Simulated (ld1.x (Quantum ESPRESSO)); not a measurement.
# Pseudopotential generation for Au: RRKJ, LDA (PZ)

Aim: build the potential from the settings below, then test how well it stands in for the atom: other configurations, scattering, ghost states and the plane-wave cutoff that it needs.

Program: ld1.x (Quantum ESPRESSO) 7.5. Reference atom: LDA (PZ), fully relativistic, spherical and spin-unpolarised. All values are calculated.

### 1 Starting point

Typed settings, in words:

```json
{"element": "gold (Au, Z = 79)", "type": "norm-conserving RRKJ (Kleinman–Bylander form)", "frozen core": "[Kr] 4d10 4f14", "valence charge": "19", "reference configuration": "5s2 5p6 5d10 6s0 6p1", "partial waves": "5s (bound): rc 1.20 bohr; 5p (bound): rc 1.80 bohr; 5d (bound): rc 2.35 bohr", "occupied shells without a wave": "6p", "local potential": "the d channel", "core correction": "not asked for"}
```

An earlier all-electron run gives the scale for the radii.

All-electron outer shells of the reference configuration (LDA (PZ), scalar-relativistic, ld1.x):

| shell | level (eV) | outermost node (bohr) | outermost maximum (bohr) |
| --- | --- | --- | --- |
| 4d | -328.00 | 0.20 | 0.41 |
| 5s | -110.92 | 0.48 | 0.84 |
| 4f | -83.71 | – | 0.37 |
| 5p | -62.22 | 0.52 | 0.96 |
| 5d | -9.19 | 0.56 | 1.21 |
| 6s | -7.65 | 1.11 | 2.27 |
| 6p | -2.01 | 1.32 | 3.34 |

### 2 The generation run

The input, Au.in:

```
 &input
   title='Au', zed=79., rel=2, dft='PZ', iswitch=3,
   config='[Xe] 4f14 5d10 6s0 6p1', rel_dist='average',
   nld=5, rlderiv=2.55, eminld=-10.0, emaxld=5.0, deld=0.04
 /
 &inputp
   pseudotype=2, tm=.false., rho0=0.005, lloc=2,
   nlcc=.false.,
   file_pseudopw='Au.UPF', file_wfcaegen='ae.wfc', file_wfcncgen='nc.wfc', file_beta='beta', file_chi='chi'
 /
3
5S  1  0   2.00   0.00  1.20  1.20  0.0
5P  2  1   6.00   0.00  1.80  1.80  0.0
5D  3  2  10.00   0.00  2.35  2.35  0.0
 &test
   configts(1)='5s2 5p6 5d10 6s0 6p1'
 /
```

On the command line:

```console
$ ld1.x < Au.in > Au.out
```

Output in Au.out (without the banner and most projector matrices):

```text
     Program LD1 v.7.5
     --------------------------- All-electron run ----------------------------

     Au
     dirac relativistic calculation

     atomic number is 79.00
     dft =PZ   lsd =0 sic =0 latt =0  beta=0.20 tr2=1.0E-14
     Exchange-correlation= PZ
                           (   1   1   0   0   0   0   0)
     mesh =1279 r(mesh) = 100.03820 a.u. xmin = -7.00 dx = 0.01250
     1 Ry =  13.60569312 eV, c = 137.03599908

     n l j   nl                  e(Ry)          e(Ha)          e(eV)
     Spin orbit split results
     1 0 0.5 1S 1( 2.00)     -5923.5467     -2961.7734    -80593.9591
     2 0 0.5 2S 1( 2.00)     -1044.5313      -522.2657    -14211.5729
     2 1 0.5 2P 1( 2.00)     -1001.8321      -500.9160    -13630.6201
     2 1 1.5 2P 1( 4.00)      -867.0394      -433.5197    -11796.6723
     3 0 0.5 3S 1( 2.00)      -246.6022      -123.3011     -3355.1942
     3 1 0.5 3P 1( 2.00)      -227.3865      -113.6933     -3093.7511
     3 1 1.5 3P 1( 4.00)      -197.6483       -98.8241     -2689.1419
     4 0 0.5 4S 1( 2.00)       -53.5938       -26.7969      -729.1805
     4 1 0.5 4P 1( 2.00)       -45.4047       -22.7023      -617.7620
     4 1 1.5 4P 1( 4.00)       -38.2546       -19.1273      -520.4802
     3 2 1.5 3D 1( 4.00)      -165.6787       -82.8393     -2254.1730
     3 2 2.5 3D 1( 6.00)      -159.2831       -79.6416     -2167.1575
     5 0 0.5 5S 1( 2.00)        -8.1297        -4.0648      -110.6100
     5 1 0.5 5P 1( 2.00)        -5.4651        -2.7325       -74.3559
     5 1 1.5 5P 1( 4.00)        -4.2400        -2.1200       -57.6882
     4 2 1.5 4D 1( 4.00)       -24.8414       -12.4207      -337.9841
     4 2 2.5 4D 1( 6.00)       -23.5100       -11.7550      -319.8693
     4 3 2.5 4F 1( 6.00)        -6.2886        -3.1443       -85.5604
     4 3 3.5 4F 1( 8.00)        -6.0082        -3.0041       -81.7452
     5 2 1.5 5D 1( 4.00)        -0.7440        -0.3720       -10.1221
     5 2 2.5 5D 1( 6.00)        -0.6291        -0.3145        -8.5590
     6 0 0.5 6S 1( 0.00)        -0.5612        -0.2806        -7.6353
     6 1 0.5 6P 1( 0.33)        -0.1854        -0.0927        -2.5221
     6 1 1.5 6P 1( 0.67)        -0.1350        -0.0675        -1.8367
     Averaged results
     1 0     1S 1( 2.00)     -5923.5467     -2961.7734    -80593.9591
     2 0     2S 1( 2.00)     -1044.5313      -522.2657    -14211.5729
     2 1     2P 1( 6.00)      -911.9703      -455.9852    -12407.9882
     3 0     3S 1( 2.00)      -246.6022      -123.3011     -3355.1942
     3 1     3P 1( 6.00)      -207.5610      -103.7805     -2824.0117
     4 0     4S 1( 2.00)       -53.5938       -26.7969      -729.1805
     4 1     4P 1( 6.00)       -40.6380       -20.3190      -552.9075
     3 2     3D 1(10.00)      -161.8413       -80.9207     -2201.9637
     5 0     5S 1( 2.00)        -8.1297        -4.0648      -110.6100
     5 1     5P 1( 6.00)        -4.6484        -2.3242       -63.2441
     4 2     4D 1(10.00)       -24.0425       -12.0213      -327.1152
     4 3     4F 1(14.00)        -6.1283        -3.0642       -83.3803
     5 2     5D 1(10.00)        -0.6750        -0.3375        -9.1842
     6 0     6S 1( 0.00)        -0.5612        -0.2806        -7.6353
     6 1     6P 1( 1.00)        -0.1518        -0.0759        -2.0652

     final scf error:  5.4E-15 reached in  30 iterations

     Etot =  -38074.697723 Ry,  -19037.348861 Ha, -518032.652966 eV

     Ekin =   43747.595314 Ry,   21873.797657 Ha,  595216.356713 eV
     Encl =  -95926.677807 Ry,  -47963.338904 Ha,-1305148.940554 eV
     Eh   =   14813.906352 Ry,    7406.953176 Ha,  201553.463777 eV
     Exc  =    -709.521582 Ry,    -354.760791 Ha,   -9653.532903 eV

     normalization and overlap integrals

     s(1S/1S) =  1.000000  <r> =   0.0169  <r2> =    0.0004  r(max) =   0.0104
     s(2S/2S) =  1.000000  <r> =   0.0705  <r2> =    0.0059  r(max) =   0.0604
     s(2P/2P) =  1.000000  <r> =   0.0580  <r2> =    0.0042  r(max) =   0.0447
     s(2P/2P) =  1.000000  <r> =   0.0665  <r2> =    0.0054  r(max) =   0.0520
     s(3S/3S) =  1.000000  <r> =   0.1834  <r2> =    0.0386  r(max) =   0.1704
     s(3P/3P) =  1.000000  <r> =   0.1737  <r2> =    0.0352  r(max) =   0.1581
     s(3P/3P) =  1.000000  <r> =   0.1894  <r2> =    0.0416  r(max) =   0.1726
     s(4S/4S) =  1.000000  <r> =   0.4071  <r2> =    0.1873  r(max) =   0.3841
     s(4P/4P) =  1.000000  <r> =   0.4095  <r2> =    0.1911  r(max) =   0.3793
     s(4P/4P) =  1.000000  <r> =   0.4438  <r2> =    0.2240  r(max) =   0.4140
     s(3D/3D) =  1.000000  <r> =   0.1649  <r2> =    0.0319  r(max) =   0.1361
     s(3D/3D) =  1.000000  <r> =   0.1697  <r2> =    0.0337  r(max) =   0.1395
     s(5S/5S) =  1.000000  <r> =   0.9269  <r2> =    0.9648  r(max) =   0.8441
     s(5P/5P) =  1.000000  <r> =   1.0025  <r2> =    1.1373  r(max) =   0.8986
     s(5P/5P) =  1.000000  <r> =   1.1031  <r2> =    1.3792  r(max) =   0.9807
     s(4D/4D) =  1.000000  <r> =   0.4521  <r2> =    0.2365  r(max) =   0.4038
     s(4D/4D) =  1.000000  <r> =   0.4634  <r2> =    0.2483  r(max) =   0.4140
     s(4F/4F) =  1.000000  <r> =   0.4953  <r2> =    0.2975  r(max) =   0.3746
     s(4F/4F) =  1.000000  <r> =   0.5023  <r2> =    0.3061  r(max) =   0.3793
     s(5D/5D) =  1.000000  <r> =   1.5531  <r2> =    2.8934  r(max) =   1.1979
     s(5D/5D) =  1.000000  <r> =   1.6321  <r2> =    3.2160  r(max) =   1.2282
     s(6S/6S) =  1.000000  <r> =   2.7600  <r2> =    8.7464  r(max) =   2.2661
     s(6P/6P) =  1.000000  <r> =   3.9405  <r2> =   18.4184  r(max) =   2.9834
     s(6P/6P) =  1.000000  <r> =   4.5903  <r2> =   24.9907  r(max) =   3.4662

     ------------------------ End of All-electron run ------------------------

     --------------------- Generating NC pseudopotential ---------------------

      Generating local pot.: lloc=2, j= 1.50, matching radius rcloc =   2.3500

      Generating local pot.: lloc=2, j= 2.50, matching radius rcloc =   2.3500

     Fully relativistic calculation: |psi|^2

     Wfc 5S LC norm =  0.99940993 SC norm =  0.00059007 missing  0.00000001

     Wfc 5P LC norm =  0.99949547 SC norm =  0.00050452 missing  0.00000002

     Wfc 5P LC norm =  0.99957661 SC norm =  0.00042329 missing  0.00000010

      Wfc   5S  rcut= 1.198  Estimated cut-off energy=       36.31 Ry
      Using 4 Bessel functions for this wfc, rho(0) = 0.005
      This function has    0 nodes for 0 < r <    1.198

      Wfc   5P  rcut= 1.787  Estimated cut-off energy=       58.66 Ry
      This function has    0 nodes for 0 < r <    1.787

      Wfc   5P  rcut= 1.787  Estimated cut-off energy=       58.04 Ry
      This function has    0 nodes for 0 < r <    1.787

     ------------------- End of pseudopotential generation -------------------

     [... the all-electron block is printed once more ...]


     Computing logarithmic derivative in   2.55186

       Warning: n=1, l=0 expected 0 nodes, found 1
       Setting wfc to zero for this iteration
       (This warning will only be printed once per wavefunction)

       Warning: n=2, l=1 expected 0 nodes, found 1
       Setting wfc to zero for this iteration
       (This warning will only be printed once per wavefunction)

       Warning: n=2, l=0 expected 1 nodes, found 2
       Setting wfc to zero for this iteration
       (This warning will only be printed once per wavefunction)

     Computing logarithmic derivative in   2.55186
     Computing the partial wave expansion
     R is outside the sphere for l=    0 j= 0.50
     R is outside the sphere for l=    1 j= 0.50
     R is outside the sphere for l=    1 j= 1.50
       no projector for channel:   2
       no projector for channel:   2

     ---------------------- Testing the pseudopotential ----------------------

     Au
     dirac relativistic calculation

     atomic number is 79.00   valence charge is 19.00
     dft =PZ   lsd =0 sic =0 latt =0  beta=0.20 tr2=1.0E-14
     mesh =1279 r(mesh) = 100.03820 xmin = -7.00 dx = 0.01250

     n l  j  nl             e AE (Ry)       e PS (Ry)    De AE-PS (Ry)
     1 0 0.5 5S   1( 2.00)       -8.12969       -8.12969       -0.00000
     2 1 0.5 5P   1( 2.00)       -5.46506       -5.46506       -0.00000
     2 1 1.5 5P   1( 4.00)       -4.24001       -4.24001       -0.00000
     3 2 1.5 5D   1( 4.00)       -0.74396       -0.67334       -0.07062  !
     3 2 2.5 5D   1( 6.00)       -0.62908       -0.67334        0.04426  !
     2 0 0.5 6S   1( 0.00)       -0.56119       -0.56119        0.00000
     3 1 0.5 6P   1( 0.33)       -0.18537       -0.19229        0.00691  !
     3 1 1.5 6P   1( 0.67)       -0.13499       -0.13558        0.00059

     eps = 5.2E-15  iter = 23

     Etot =  -38074.697723 Ry,  -19037.348861 Ha, -518032.652966 eV
     Etotps =  -272.668512 Ry,    -136.334256 Ha,   -3709.844094 eV

     Ekin =      86.494478 Ry,      43.247239 Ha,    1176.817329 eV
     Encl =    -560.379378 Ry,    -280.189689 Ha,   -7624.349854 eV
     Ehrt =     229.358340 Ry,     114.679170 Ha,    3120.579192 eV
     Ecxc =     -24.695658 Ry,     -12.347829 Ha,    -336.001539 eV
     Epseu=      -3.446294 Ry,      -1.723147 Ha,     -46.889222 eV

     ---------------------- End of pseudopotential test ----------------------
```

It took 3.4 s on 1 thread, shared host. This counts the later configuration tests of the new file too.

(Continued in part 2 of 2.)
